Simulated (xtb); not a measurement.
# GFN1-xTB (ALPB phenol) run of C2H3NSe (SMILES NC#C[SeH])

Wanted: a structure relaxation of C2H3NSe. Input form: a Python script.

The calculation is run with xtb 6.7.1.

7 further runs of the same task are left out: 2 that didn't finish, 5 set aside as unsound or not needed.

### 1 The structure to begin with

C2H3NSe: 7 atoms, total charge 0, spin state singlet. As SMILES, `NC#C[SeH]`. Geometry: embedded from SMILES. The run starts from this shape.

Bond lengths: N1–C2 1.401 Å, C2–C3 1.225 Å, C3–Se4 1.900 Å, N1–H5 1.046 Å, N1–H6 1.042 Å, Se4–H7 1.541 Å. Angles: N1–C2–C3 179.1°, C2–C3–Se4 179.5°, C2–N1–H5 118.1°, C2–N1–H6 120.4°, C3–Se4–H7 111.2°, H5–N1–H6 121.5°.

### 2 A structure relaxation at GFN1-xTB (ALPB phenol)

The input, input.inp:

```
$opt
   hessian=swart
$end
```

The input, embedded.xyz:

```xyz
7

N     -1.796088    0.141899    0.649555
C     -0.427788   -0.109251    0.485149
C      0.765134   -0.348096    0.342988
Se     2.613916   -0.732223    0.130603
H     -2.133099    1.126057    0.538828
H     -2.450936   -0.636162    0.875542
H      3.428861    0.557777   -0.087888
```

The input, calc.py:

```python
import subprocess
from rdkit import Chem
from rdkit.Chem import AllChem

molecule = Chem.AddHs(Chem.MolFromSmiles("NC#C[SeH]"))
AllChem.EmbedMolecule(molecule, randomSeed=383)
Chem.MolToXYZFile(molecule, "embedded.xyz")
run = subprocess.run(["xtb", "embedded.xyz", "--gfn1", "--dipole", "-o", "lax", "--alpb", "phenol", "--input", "input.inp"], capture_output=True, text=True)
print(run.stdout)
```

On the command line:

```console
$ python calc.py
```

Standard output:

```text
* xtb version 6.7.1
[...]
[WARNING] Please study the warnings concerning your input carefully
-1- prog_main_parseArguments: The use of '--gfn1' is discouraged, please use '--gfn 1' next time
########################################################################
[...]
      * Solvation model:               ALPB
        Solvent                        phenol
[...]
        Solvent mass                       9.4110E+01 g/mol
[...]
          :  # basis functions                  28          :
[...]
          :  # electrons                        22          :
[...]
          :  Hamiltonian                  GFN1-xTB          :
[...]
          :  net charge                          0          :
          :  unpaired electrons                  0          :
[...]
   *** convergence criteria satisfied after 9 iterations ***
[...]
   *** GEOMETRY OPTIMIZATION CONVERGED AFTER 44 ITERATIONS ***
[...]
   *** convergence criteria satisfied after 3 iterations ***
[...]
         ::                     SUMMARY                     ::
         :::::::::::::::::::::::::::::::::::::::::::::::::::::
         :: total energy             -12.337725486838 Eh    ::
         :: w/o Gsasa/hb/shift       -12.329344988603 Eh    ::
         :: gradient norm              0.001357271627 Eh/a0 ::
         :: HOMO-LUMO gap              4.953345544053 eV    ::
         ::.................................................::
         :: SCC energy               -12.515460763691 Eh    ::
         :: -> electrostatic           0.019417839718 Eh    ::
         :: -> Gsolv                  -0.016128429180 Eh    ::
         ::    -> Gelec               -0.007747930946 Eh    ::
         ::    -> Gsasa               -0.007724355798 Eh    ::
         ::    -> Ghb                 -0.004331468475 Eh    ::
         ::    -> Gshift               0.003675326038 Eh    ::
         :: repulsion energy           0.179730591037 Eh    ::
         :: dispersion energy         -0.001995314183 Eh    ::
         :: halogen bond corr.         0.000000000000 Eh    ::
[...]
        11        2.0000           -0.3753499             -10.2138 (HOMO)
        12                         -0.1933178              -5.2604 (LUMO)
[...]
     #   Z sym  total        # sym  WBO       # sym  WBO       # sym  WBO
 ---------------------------------------------------------------------------
     1   7      3.090 --     2      1.125     5      0.913     6      0.913
                             3      0.113
     2   6      3.950 --     3      2.683     1      1.125     4      0.102
     3   6      3.949 --     2      2.683     4      1.105     1      0.113
     4  34      2.207 --     3      1.105     7      0.972     2      0.102
     5   1      0.950 --     1      0.913
     6   1      0.950 --     1      0.913
     7   1      1.004 --     4      0.972
 ---------------------------------------------------------------------------
[...]
          | TOTAL ENERGY              -12.337725486838 Eh   |
          | GRADIENT NORM               0.001357271627 Eh/α |
          | HOMO-LUMO GAP               4.953345544053 eV   |
           -------------------------------------------------
[...]
```

It also wrote xtbopt.xyz:

```text
7
 energy: -12.337725486838 gnorm: 0.001357271627 xtb: 6.7.1 (unknown-commit)
N           -1.70645673610788        0.25414443605667        0.38660698494626
C           -0.37388241289131        0.01738405937074        0.51320233155551
C            0.81945853636212       -0.16933982860064        0.50400559921812
Se           2.61221952376887       -0.48184177408813        0.65972278427664
H           -2.06113364995556        0.84719273262441        1.12077537508684
H           -2.24887702357334       -0.59585454184826        0.36205308683671
H            2.95867176243506        0.12831591695037       -0.61158916144189
```

Run time: 0.4 s. Hardware: 1 thread of Arm Neoverse V1, shared host.

Step by step:

```csv
step,energy from the first frame kept (eV)
0,0.0000
2,-0.4036
4,0.2362
6,-0.5348
8,-0.5762
10,-0.6169
12,-0.6301
14,-0.6338
16,-0.6357
18,-0.6364
20,-0.6369
22,-0.0563
24,-0.6498
26,-0.6576
28,-0.6651
30,-0.6737
32,-0.6845
34,-0.6929
36,-0.6955
38,-0.6998
40,-0.7017
42,-0.7031
43,-0.7033
```

After the run. Bond lengths: N1–C2 1.359 Å, C2–C3 1.208 Å, C3–Se4 1.826 Å, N1–H5 1.008 Å, N1–H6 1.009 Å, Se4–H7 1.452 Å. Angles: N1–C2–C3 174.1°, C2–C3–Se4 174.6°, C2–N1–H5 112.3°, C2–N1–H6 112.5°, C3–Se4–H7 95.0°, H5–N1–H6 108.9°.

### 3 Outcome

At GFN1-xTB (ALPB phenol):

| quantity | value |
| --- | --- |
| total energy at the end | -12.33773 Eh |
| dipole moment | 1.63 D |
| HOMO energy | -10.21 eV |
| LUMO energy | -5.26 eV |
| HOMO–LUMO gap | 4.95 eV |
| dispersion energy | -5.24 kJ/mol |
| solvent term in the energy | -42.3 kJ/mol |

What this shows: At the final geometry: Bond lengths: N1–C2 1.359 Å, C2–C3 1.208 Å, C3–Se4 1.826 Å, N1–H5 1.008 Å, N1–H6 1.009 Å, Se4–H7 1.452 Å. Angles: N1–C2–C3 174.1°, C2–C3–Se4 174.6°, C2–N1–H5 112.3°, C2–N1–H6 112.5°, C3–Se4–H7 95.0°, H5–N1–H6 108.9°. The optimisation took 44 steps and changed the energy by -0.703 eV.
